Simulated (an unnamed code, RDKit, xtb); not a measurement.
# C5H8Cl2Si: which of the isomers drawn lies lowest?

A sample of isomers of C5H8Cl2Si is drawn. Aim: find which of them has the lowest free energy at 298.15 K, then its properties. The sample is small against all isomers, and the most stable one of this formula need not be in it.

The funnel: GFN2-xTB relaxations, single points with a density functional, relaxations at r2SCAN-D4/def2-SVP, harmonic vibrations (at GFN2-xTB), and a last energy at a higher level. All values are calculated.

## Step 1: Drawing up candidates

Isomers were taken from a list of plausible structures; this is a sample, not all of them. That gives 14 candidates.

```csv
label,SMILES,spin
c105,C[C@@H]1[SiH2][C@@H](Cl)C=C1Cl,singlet
c314,C[SiH2]/C=C(Cl)\C=C/Cl,singlet
c336,ClC=C1C[SiH](CCl)C1,singlet
c359,Cl[C@@H]1[C@H]2C[SiH2][C@]1(Cl)C2,singlet
c376,ClC(Cl)C=C1C[SiH2]C1,singlet
c571,C=C=C([SiH2]C)C(Cl)Cl,singlet
c584,CC#C[SiH](CCl)CCl,singlet
c592,ClC1=C[SiH2]C[C@H](Cl)C1,singlet
c736,C[SiH2][C@@H]1C(Cl)=C[C@H]1Cl,singlet
c744,Cl/C=C1/C[C@H](CCl)[SiH2]1,singlet
c784,ClC(Cl)[SiH2]C1=CCC1,singlet
c872,C[Si@H](Cl)C1=C(Cl)CC1,singlet
c932,CC#C[Si@H](C)C(Cl)Cl,singlet
c957,C[C@@H]1[SiH2][C@H](Cl)C=C1Cl,singlet
```

Candidates are built by distance geometry, with a force field where one applies, in up to four conformers (letters a to d).

## Step 2: Search with GFN2-xTB

All 30 starts are relaxed the same way. One of them, c314b (taken from a list of plausible isomers, embedded by distance geometry and MMFF94), in full:

File start.xyz:

```xyz
16
c314b
C      0.812923     2.685903    -1.352805
C      0.262224     0.649410     0.853153
C      0.732310    -0.223496     1.829448
C      1.700686    -1.237350     1.655825
C      1.656806    -2.361311     1.020207
Cl    -0.055963    -0.131301     3.389302
Cl     0.298762    -2.916018     0.082956
Si     0.868939     0.923564    -0.880164
H      1.156289     2.811154    -2.362818
H      1.431376     3.310520    -0.689505
H     -0.220346     3.054837    -1.361643
H      0.019217     0.127286    -1.745402
H      2.255635     0.397595    -0.991054
H     -0.542275     1.373886     1.101251
H      2.614988    -0.986616     2.248390
H      2.460448    -3.058732     0.949046
```

On the command line:

```console
$ xtb start.xyz --gfn 2 --opt
```

What it wrote (excerpt; [...] marks lines left out):

```text
* xtb version 6.7.1
[...]
          :  # basis functions                  58          :
[...]
          :  # electrons                        46          :
[...]
          :  Hamiltonian                  GFN2-xTB          :
[...]
          :  net charge                          0          :
          :  unpaired electrons                  0          :
[...]
   *** convergence criteria satisfied after 15 iterations ***
[...]
   *** GEOMETRY OPTIMIZATION CONVERGED AFTER 16 ITERATIONS ***
[...]
   *** convergence criteria satisfied after 3 iterations ***
[...]
         ::                     SUMMARY                     ::
         :::::::::::::::::::::::::::::::::::::::::::::::::::::
         :: total energy             -25.560325405127 Eh    ::
         :: gradient norm              0.000757301832 Eh/a0 ::
         :: HOMO-LUMO gap              3.423691100244 eV    ::
         ::.................................................::
         :: SCC energy               -25.843368743933 Eh    ::
         :: -> isotropic ES            0.022597020174 Eh    ::
         :: -> anisotropic ES          0.001176624310 Eh    ::
         :: -> anisotropic XC          0.010317410817 Eh    ::
         :: -> dispersion             -0.014921948327 Eh    ::
         :: repulsion energy           0.283043338807 Eh    ::
         :: add. restraining           0.000000000000 Eh    ::
         :: total charge               0.000000000000 e     ::
         :::::::::::::::::::::::::::::::::::::::::::::::::::::
[...]
        23        2.0000           -0.3951125             -10.7516 (HOMO)
        24                         -0.2692942              -7.3279 (LUMO)
[...]
     #   Z          covCN         q      C6AA      α(0)
     1   6          3.650    -0.203    24.874     7.164
     2   6          2.830    -0.153    31.925     9.259
     3   6          2.866     0.096    25.870     8.337
     4   6          2.985    -0.048    29.174     8.860
     5   6          2.803     0.043    27.033     8.518
     6  17          0.989    -0.193   105.222    15.693
     7  17          0.949    -0.134   103.326    15.551
     8  14          3.615     0.458    98.924    19.091
     9   1          0.925     0.024     2.676     2.558
    10   1          0.925     0.032     2.561     2.503
    11   1          0.925     0.031     2.567     2.505
    12   1          0.917    -0.075     4.771     3.416
    13   1          0.918    -0.089     5.209     3.570
    14   1          0.925     0.053     2.287     2.365
[...]
     #   Z sym  total        # sym  WBO       # sym  WBO       # sym  WBO
 ---------------------------------------------------------------------------
     1   6      3.976 --     9      0.994    11      0.988    10      0.987
                             8      0.912
     2   6      3.955 --     3      1.860    14      0.970     8      0.865
     3   6      3.915 --     2      1.860     4      1.076     6      0.929
     4   6      3.988 --     5      1.839     3      1.076    15      0.945
     5   6      3.917 --     4      1.839     7      1.009    16      0.963
     6  17      1.096 --     3      0.929
     7  17      1.186 --     5      1.009
     8  14      3.660 --     1      0.912    13      0.889    12      0.887
                             2      0.865
     9   1      0.999 --     1      0.994
    10   1      0.999 --     1      0.987
    11   1      0.999 --     1      0.988
[...]
molecular dipole:
                 x           y           z       tot (Debye)
 q only:        0.715      -0.041      -0.636
   full:        0.520       0.260      -0.300       1.663
molecular quadrupole (traceless):
[...]
          | TOTAL ENERGY              -25.560325405127 Eh   |
          | GRADIENT NORM               0.000757301832 Eh/α |
          | HOMO-LUMO GAP               3.423691100244 eV   |
           -------------------------------------------------
[...]
```

## Step 3: The minima found

30 of the 30 relaxations converged. 30 distinct structures remain, the lowest 22 here:

```csv
label,start,SMILES after,spin,energy (kcal/mol)
c872a,drawn,C[Si@H](Cl)C1=C(Cl)CC1,singlet,0.0
c592a,drawn,ClC1=C[SiH2]C[C@H](Cl)C1,singlet,7.4
c359a,drawn,Cl[C@@H]1[C@H]2C[SiH2][C@]1(Cl)C2,singlet,12.3
c957a,drawn,C[C@@H]1[SiH2][C@H](Cl)C=C1Cl,singlet,12.4
c105a,drawn,C[C@@H]1[SiH2][C@@H](Cl)C=C1Cl,singlet,12.6
c744d,drawn,Cl/C=C1/C[C@H](CCl)[SiH2]1,singlet,28.5
c744c,drawn,Cl/C=C1/C[C@H](CCl)[SiH2]1,singlet,28.7
c744a,drawn,Cl/C=C1/C[C@H](CCl)[SiH2]1,singlet,28.7
c744b,drawn,Cl/C=C1/C[C@H](CCl)[SiH2]1,singlet,28.8
c376a,drawn,ClC(Cl)C=C1C[SiH2]C1,singlet,30.9
c736b,drawn,C[SiH2][C@@H]1C(Cl)=C[C@H]1Cl,singlet,31.4
c736a,drawn,C[SiH2][C@@H]1C(Cl)=C[C@H]1Cl,singlet,31.4
c736c,drawn,C[SiH2][C@@H]1C(Cl)=C[C@H]1Cl,singlet,31.4
c376b,drawn,ClC(Cl)C=C1C[SiH2]C1,singlet,31.5
c314b,drawn,C[SiH2]/C=C(Cl)\C=C/Cl,singlet,35.2
c314a,drawn,C[SiH2]/C=C(Cl)\C=C/Cl,singlet,35.8
c336a,drawn,ClC=C1C[SiH](CCl)C1,singlet,37.1
c336b,drawn,ClC=C1C[SiH](CCl)C1,singlet,37.2
c784a,drawn,ClC(Cl)[SiH2]C1=CCC1,singlet,41.4
c784b,drawn,ClC(Cl)[SiH2]C1=CCC1,singlet,41.6
c571b,drawn,C=C=C([SiH2]C)C(Cl)Cl,singlet,47.6
c571c,drawn,C=C=C([SiH2]C)C(Cl)Cl,singlet,47.7
```

## Step 4: Second filter: single points

A choice of the minima (the low ones first, few conformers of a pattern, up to a cap) and the lowest that fell apart get a single point at r2SCAN-D4/def2-SVP on the tight-binding geometry, and one at HF/STO-3G for comparison. The lowest singlets are also tried as triplets at the same geometry (label ending in t). Within 30 kcal/mol but not screened, among others: c744a, c744b. The first, c872a:

File input.yaml:

```yaml
crystal:
  periodic: [false, false, false]
  atoms:
    - {symbol: C, position_ang: [-0.927144, -1.315783, 0.696076]}
    - {symbol: C, position_ang: [1.011483, 0.855719, 1.762814]}
    - {symbol: C, position_ang: [0.974589, 0.743665, 3.097387]}
    - {symbol: C, position_ang: [2.285842, 1.416496, 3.359587]}
    - {symbol: C, position_ang: [2.357363, 1.561560, 1.819773]}
    - {symbol: Cl, position_ang: [1.067135, 0.221914, -1.297613]}
    - {symbol: Cl, position_ang: [-0.151599, 0.080801, 4.190095]}
    - {symbol: Si, position_ang: [-0.112199, 0.361714, 0.348829]}
    - {symbol: H, position_ang: [-1.542928, -1.637314, -0.139581]}
    - {symbol: H, position_ang: [-1.563120, -1.261200, 1.573853]}
    - {symbol: H, position_ang: [-0.185215, -2.089983, 0.875224]}
    - {symbol: H, position_ang: [-1.109621, 1.404611, 0.089303]}
    - {symbol: H, position_ang: [3.052654, 0.784539, 3.803521]}
    - {symbol: H, position_ang: [2.224925, 2.352223, 3.912208]}
    - {symbol: H, position_ang: [2.344835, 2.586608, 1.457242]}
    - {symbol: H, position_ang: [3.171051, 1.017823, 1.345986]}
basis:
  gaussian:
    orbitals: def2-SVP
hamiltonian:
  xc: r2scan
  dispersion: d4
scf:
  lower_state_search: off
```

On the command line:

```console
$ dft run input.yaml --threads 4 --pin off --max-ram 7830MiB --events-out events.jsonl --progress --plain --runs-dir runs
```

What it wrote (excerpt; [...] marks lines left out):

```text
Warning: RAYON_NUM_THREADS=4 ignored (pool sized by the plan → 4); use --threads N
Functional definition: r2SCAN
  name "r2SCAN"
[...]
1840 factors; their error is unknown
[...]
mean field -38219.33619537 eV, -1404.5346991834 hartree, gradient 3.4e-6 eV, S^2 0.000000; 0 other end points of the search recorded, 0 dependent functions left out
reference -38219.33620675 eV, -1404.5346996014 hartree; 43, 43 occupied and 121, 121 virtual orbitals, 1840 factors
Total energy: -38219.47087375 eV, -1404.5396485224 hartree
Checks for a lower state left out: stability, starts, cluster_reference, orbital_swaps, neighbouring_geometries, increment
```

Wall time 3.6 s (4 threads of Arm Neoverse V1, shared host); peak memory 0.24 GiB.

Relative energies in kcal/mol, each column from its lowest structure that stays in one piece:

```csv
label,SMILES,spin,GFN2-xTB,HF/STO-3G,r2SCAN-D4/def2-SVP
c872a,C[Si@H](Cl)C1=C(Cl)CC1,singlet,0.0,0.0,0.0
c592a,ClC1=C[SiH2]C[C@H](Cl)C1,singlet,7.4,10.3,12.9
c957a,C[C@@H]1[SiH2][C@H](Cl)C=C1Cl,singlet,12.4,17.2,22.4
c105a,C[C@@H]1[SiH2][C@@H](Cl)C=C1Cl,singlet,12.6,17.0,23.0
c359a,Cl[C@@H]1[C@H]2C[SiH2][C@]1(Cl)C2,singlet,12.3,12.8,32.3
c744d,Cl/C=C1/C[C@H](CCl)[SiH2]1,singlet,28.5,44.4,43.1
c744c,Cl/C=C1/C[C@H](CCl)[SiH2]1,singlet,28.7,43.6,43.3
c872at,C[Si@H](Cl)C1=C(Cl)CC1,triplet,–,–,85.7
c592at,ClC1=C[SiH2]C[C@H](Cl)C1,triplet,–,–,102.8
c957at,C[C@@H]1[SiH2][C@H](Cl)C=C1Cl,triplet,–,–,111.4
```

Measured from c872a, GFN2-xTB misplaces c359a by 20 kcal/mol against r2SCAN-D4/def2-SVP, so minima dropped on its energies alone could hide the lowest isomer.

## Step 5: Third filter: density-functional geometries

3 candidates are relaxed at r2SCAN-D4/def2-SVP (chosen among the lowest in one piece). The first, c872a:

input.yaml, as its differences from that of step 4:

```diff
@@ -1 +1,3 @@
+basis:
+  gaussian: {orbitals: def2-SVP}
 crystal:
@@ -19,9 +21,4 @@
     - {symbol: H, position_ang: [3.171051, 1.017823, 1.345986]}
-basis:
-  gaussian:
-    orbitals: def2-SVP
-hamiltonian:
-  xc: r2scan
-  dispersion: d4
-scf:
-  lower_state_search: off
+hamiltonian: {xc: r2scan, dispersion: d4}
+scf: {lower_state_search: off}
+relax: {f_tol: 0.006}
```

On the command line:

```console
$ dft run input.yaml --threads 4 --pin off --max-ram 7830MiB --events-out events.jsonl --progress --plain --runs-dir runs
```

What it wrote (excerpt; [...] marks lines left out):

```text
Warning: RAYON_NUM_THREADS=4 ignored (pool sized by the plan → 4); use --threads N
[...]
[... 2 set-up lines as earlier in the session ...]
[...]
1840 factors; their error is unknown
[...]
mean field -38219.33619328 eV, -1404.5346991066 hartree, gradient 3.4e-6 eV, S^2 0.000000; 0 other end points of the search recorded, 0 dependent functions left out
[...]
reference -38219.33620465 eV, -1404.5346995245 hartree; 43, 43 occupied and 121, 121 virtual orbitals, 1840 factors
relax step   1: F+E_penalty+E_count = -38219.47086028 eV  Δ(F+E_penalty+E_count) = +0.000e0 eV  max|allowed force component| = 1.317e0 eV/Å  Δτ_max = 0.0000 Å  (20 SCF iters, accepted)
[...]
relax step   5: F+E_penalty+E_count = -38219.57493997 eV  Δ(F+E_penalty+E_count) = -1.012e-3 eV  max|allowed force component| = 2.197e-2 eV/Å  Δτ_max = 0.0321 Å  (22 SCF iters, accepted)
[...]
Atom 7 at     0.012831     0.239119     0.294370 Å, force    -0.002524    -0.002275    -0.001826 eV/Å
Atom 8 at    -1.687461    -1.517917    -0.100083 Å, force    -0.000052    -0.000051     0.000105 eV/Å
Atom 9 at    -1.810318    -0.851798     1.555871 Å, force     0.001318    -0.000694    -0.000612 eV/Å
Atom 10 at    -0.522115    -2.017017     1.160285 Å, force    -0.000587     0.001376    -0.000670 eV/Å
Atom 11 at    -0.748671     1.386520    -0.278774 Å, force     0.000690    -0.000658     0.001081 eV/Å
Atom 12 at     3.221694     0.896433     3.694068 Å, force    -0.000941     0.000313    -0.000355 eV/Å
Atom 13 at     2.075819     2.227981     4.069102 Å, force     0.001181    -0.000857    -0.000082 eV/Å
Atom 14 at     1.993444     2.834400     1.646198 Å, force     0.000082    -0.001864     0.000452 eV/Å
Atom 15 at     3.130860     1.493626     1.270119 Å, force    -0.001222     0.001303     0.000791 eV/Å
Dipole moment:    -0.011652     0.194728     0.279556 e Å
Checks for a lower state left out: stability, starts, cluster_reference, orbital_swaps, neighbouring_geometries, increment
```

Wall time 68 s (4 threads of Arm Neoverse V1, shared host); peak memory 0.25 GiB.

Energy change by step (eV): 0.0000, -0.0915, -0.1015, -0.1031, -0.1041, -0.1065, -0.1082, -0.1100, -0.1130, -0.1149, -0.1164, -0.1155, -0.1175, -0.1176, -0.1179, -0.1179, -0.1180, -0.1180.

After the run. Bond lengths: C2–C3 1.354 Å, C3–C4 1.499 Å, C2–C5 1.533 Å, C4–C5 1.562 Å, C3–Cl7 1.726 Å, C1–Si8 1.862 Å, C2–Si8 1.854 Å, Cl6–Si8 2.092 Å, C1–H9 1.101 Å, C1–H10 1.102 Å, C1–H11 1.101 Å, Si8–H12 1.492 Å, C4–H13 1.103 Å, C4–H14 1.103 Å, C5–H15 1.103 Å, C5–H16 1.102 Å. Some angles: C2–C3–C4 97.8°, C2–C3–Cl7 132.9°, C4–C3–Cl7 129.4°, C3–C2–C5 90.2°, C3–C2–Si8 135.7°, C5–C2–Si8 134.0°, C3–C4–C5 84.0°, C2–C5–C4 88.1°, C1–Si8–C2 112.1°, C1–Si8–Cl6 109.7°.

## Step 6: The relaxed candidates

```csv
label,spin,r2SCAN-D4/def2-SVP (kcal/mol),"r2SCAN-D4/def2-SVP, relaxed (kcal/mol)",time
c872a,singlet,0.0,0.0,68 s
c592a,singlet,12.9,13.9,47 s
c957a,singlet,22.4,22.3,54 s
```

c872a: Bond lengths: C2–C3 1.354 Å, C3–C4 1.499 Å, C2–C5 1.533 Å, C4–C5 1.562 Å, C3–Cl7 1.726 Å, C1–Si8 1.862 Å, C2–Si8 1.854 Å, Cl6–Si8 2.092 Å, C1–H9 1.101 Å, C1–H10 1.102 Å, C1–H11 1.101 Å, Si8–H12 1.492 Å, C4–H13 1.103 Å, C4–H14 1.103 Å, C5–H15 1.103 Å, C5–H16 1.102 Å. Some angles: C2–C3–C4 97.8°, C2–C3–Cl7 132.9°, C4–C3–Cl7 129.4°, C3–C2–C5 90.2°, C3–C2–Si8 135.7°, C5–C2–Si8 134.0°, C3–C4–C5 84.0°, C2–C5–C4 88.1°, C1–Si8–C2 112.1°, C1–Si8–Cl6 109.7°.

c592a: Bond lengths: C1–C2 1.345 Å, C3–C4 1.517 Å, C1–C5 1.507 Å, C4–C5 1.528 Å, C1–Cl6 1.759 Å, C4–Cl7 1.828 Å, C2–Si8 1.865 Å, C3–Si8 1.894 Å, C2–H9 1.096 Å, Si8–H10 1.496 Å, Si8–H11 1.494 Å, C3–H12 1.102 Å, C3–H13 1.104 Å, C4–H14 1.103 Å, C5–H15 1.101 Å, C5–H16 1.106 Å. Some angles: C1–C2–Si8 120.3°, C2–C1–C5 128.0°, C2–C1–Cl6 120.1°, C5–C1–Cl6 111.9°, C3–C4–C5 114.3°, C3–C4–Cl7 110.5°, C5–C4–Cl7 107.3°, C4–C3–Si8 108.7°, C1–C5–C4 114.4°, C2–Si8–C3 103.8°.

c957a: Bond lengths: C1–C2 1.539 Å, C3–C4 1.493 Å, C2–C5 1.507 Å, C4–C5 1.351 Å, C3–Cl6 1.853 Å, C5–Cl7 1.742 Å, C2–Si8 1.909 Å, C3–Si8 1.910 Å, C1–H9 1.101 Å, C1–H10 1.101 Å, C1–H11 1.102 Å, C2–H12 1.105 Å, Si8–H13 1.494 Å, Si8–H14 1.489 Å, C3–H15 1.099 Å, C4–H16 1.094 Å. Some angles: C1–C2–C5 111.8°, C1–C2–Si8 115.5°, C5–C2–Si8 99.4°, C3–C4–C5 116.4°, C4–C3–Cl6 110.0°, C4–C3–Si8 102.3°, Cl6–C3–Si8 110.2°, C2–C5–C4 121.5°, C2–C5–Cl7 117.1°, C4–C5–Cl7 121.3°.

## Step 7: Are they minima? Harmonic frequencies

The lowest few in one piece go on as finalists. In this search the thermal terms come from GFN2-xTB at its own nearest minimum. The first, c872a:

File start.xyz:

```xyz
16
c872a
C     -1.107530    -1.170740     0.769172
C      1.061129     0.804735     1.714945
C      1.150148     0.508027     3.033488
C      2.301806     1.408711     3.366370
C      2.237658     1.778517     1.849956
Cl     1.327175    -0.379663    -1.210889
Cl     0.261581    -0.557541     4.060508
Si     0.012831     0.239119     0.294370
H     -1.687461    -1.517917    -0.100083
H     -1.810318    -0.851798     1.555871
H     -0.522115    -2.017017     1.160285
H     -0.748671     1.386520    -0.278774
H      3.221694     0.896433     3.694068
H      2.075819     2.227981     4.069102
H      1.993444     2.834400     1.646198
H      3.130860     1.493626     1.270119
```

On the command line:

```console
$ xtb start.xyz --gfn 2 --ohess tight
```

What it wrote (excerpt; [...] marks lines left out):

```text
* xtb version 6.7.1
[...]
          :  # basis functions                  58          :
[...]
          :  # electrons                        46          :
[...]
          :  Hamiltonian                  GFN2-xTB          :
[...]
          :  net charge                          0          :
          :  unpaired electrons                  0          :
[...]
   *** convergence criteria satisfied after 15 iterations ***
[...]
   *** GEOMETRY OPTIMIZATION CONVERGED AFTER 65 ITERATIONS ***
[...]
   *** convergence criteria satisfied after 3 iterations ***
[...]
         ::                     SUMMARY                     ::
         :::::::::::::::::::::::::::::::::::::::::::::::::::::
         :: total energy             -25.616366412573 Eh    ::
         :: gradient norm              0.000078970365 Eh/a0 ::
         :: HOMO-LUMO gap              3.961663287647 eV    ::
         ::.................................................::
         :: SCC energy               -25.875656312879 Eh    ::
         :: -> isotropic ES            0.025828499083 Eh    ::
         :: -> anisotropic ES          0.001206342844 Eh    ::
         :: -> anisotropic XC          0.008208453107 Eh    ::
         :: -> dispersion             -0.014113785167 Eh    ::
         :: repulsion energy           0.259289900305 Eh    ::
         :: add. restraining           0.000000000000 Eh    ::
         :: total charge              -0.000000000000 e     ::
         :::::::::::::::::::::::::::::::::::::::::::::::::::::
[...]
        23        2.0000           -0.3933525             -10.7037 (HOMO)
        24                         -0.2477640              -6.7420 (LUMO)
[...]
molecular dipole:
                 x           y           z       tot (Debye)
 q only:        0.036       0.651       0.138
   full:       -0.066       0.412       0.419       1.502
molecular quadrupole (traceless):
[...]
          | TOTAL ENERGY              -25.616366412586 Eh   |
          | TOTAL ENTHALPY            -25.491388700759 Eh   |
          | TOTAL FREE ENERGY         -25.540116355180 Eh   |
          | GRADIENT NORM               0.000078951677 Eh/α |
[...]
```

## Step 8: Thermal terms of the finalists

As xtb prints them, at 298.15 K, with its own treatment of low modes:

```csv
label,SMILES,spin,lowest mode (cm⁻¹),zero-point (kcal/mol),G − E (kcal/mol)
c872a,C[Si@H](Cl)C1=C(Cl)CC1,singlet,13,71.2,47.8
c592a,ClC1=C[SiH2]C[C@H](Cl)C1,singlet,70,70.6,48.7
c957a,C[C@@H]1[SiH2][C@H](Cl)C=C1Cl,singlet,36,70.3,48.2
```

## Step 9: Energies at the top level

Each finalist gets a single point at CCSD(T)/def2-SVP + MP2/def2-TZVPP - MP2/def2-SVP.

c872a, CCSD(T)/def2-SVP:

File input.yaml:

```yaml
crystal:
  periodic: [false, false, false]
  atoms:
    - {symbol: C, position_ang: [-1.107530, -1.170740, 0.769172]}
    - {symbol: C, position_ang: [1.061129, 0.804735, 1.714945]}
    - {symbol: C, position_ang: [1.150148, 0.508027, 3.033488]}
    - {symbol: C, position_ang: [2.301806, 1.408711, 3.366370]}
    - {symbol: C, position_ang: [2.237658, 1.778517, 1.849956]}
    - {symbol: Cl, position_ang: [1.327175, -0.379663, -1.210889]}
    - {symbol: Cl, position_ang: [0.261581, -0.557541, 4.060508]}
    - {symbol: Si, position_ang: [0.012831, 0.239119, 0.294370]}
    - {symbol: H, position_ang: [-1.687461, -1.517917, -0.100083]}
    - {symbol: H, position_ang: [-1.810318, -0.851798, 1.555871]}
    - {symbol: H, position_ang: [-0.522115, -2.017017, 1.160285]}
    - {symbol: H, position_ang: [-0.748671, 1.386520, -0.278774]}
    - {symbol: H, position_ang: [3.221694, 0.896433, 3.694068]}
    - {symbol: H, position_ang: [2.075819, 2.227981, 4.069102]}
    - {symbol: H, position_ang: [1.993444, 2.834400, 1.646198]}
    - {symbol: H, position_ang: [3.130860, 1.493626, 1.270119]}
basis:
  gaussian:
    orbitals: def2-SVP
correlation:
  method: ccsd_t
  frozen_orbitals: {H: 0, C: 1, Cl: 5, Si: 5}
```

On the command line:

```console
$ dft run input.yaml --threads 4 --pin off --max-ram 7830MiB --events-out events.jsonl --progress --plain --runs-dir runs
```

What it wrote (excerpt; [...] marks lines left out):

```text
Warning: RAYON_NUM_THREADS=4 ignored (pool sized by the plan → 4); use --threads N
Functional definition: HF
  name "HF"
[...]
1634 factors; integrals over basis functions are off by at most 1.4e-3 eV
[...]
mean field -38134.71742152 eV, -1401.4250166009 hartree, gradient 2.5e-6 eV, S^2 0.000000; 0 other end points of the search recorded, 0 dependent functions left out; unrestricted orbitals would lower it
20 core orbitals not correlated: weight in the atoms' cores, before any rotation towards them, 1.000 or more for the frozen orbitals, at most 0.000 for the correlated occupied ones
reference -38134.71742152 eV, -1401.4250166009 hartree; 23, 23 occupied and 121, 121 virtual orbitals, 1634 factors
second order -28.35213423 eV of doubles, -0.00000000 eV of singles
cycle   1  -29.59389960 eV  change    -1.2e0 eV  update   1.2e-1
[...]
cycle   8  -30.48941303 eV  change   -3.5e-5 eV  update   4.4e-5
perturbative correction -1.03168830 eV, -0.0379138458 hartree
Total energy: -38166.23852285 eV, -1402.5833957092 hartree
```

It took 62 s on 4 threads of Arm Neoverse V1, shared host; peak memory 1.6 GiB.

[end of part 1 of 2]
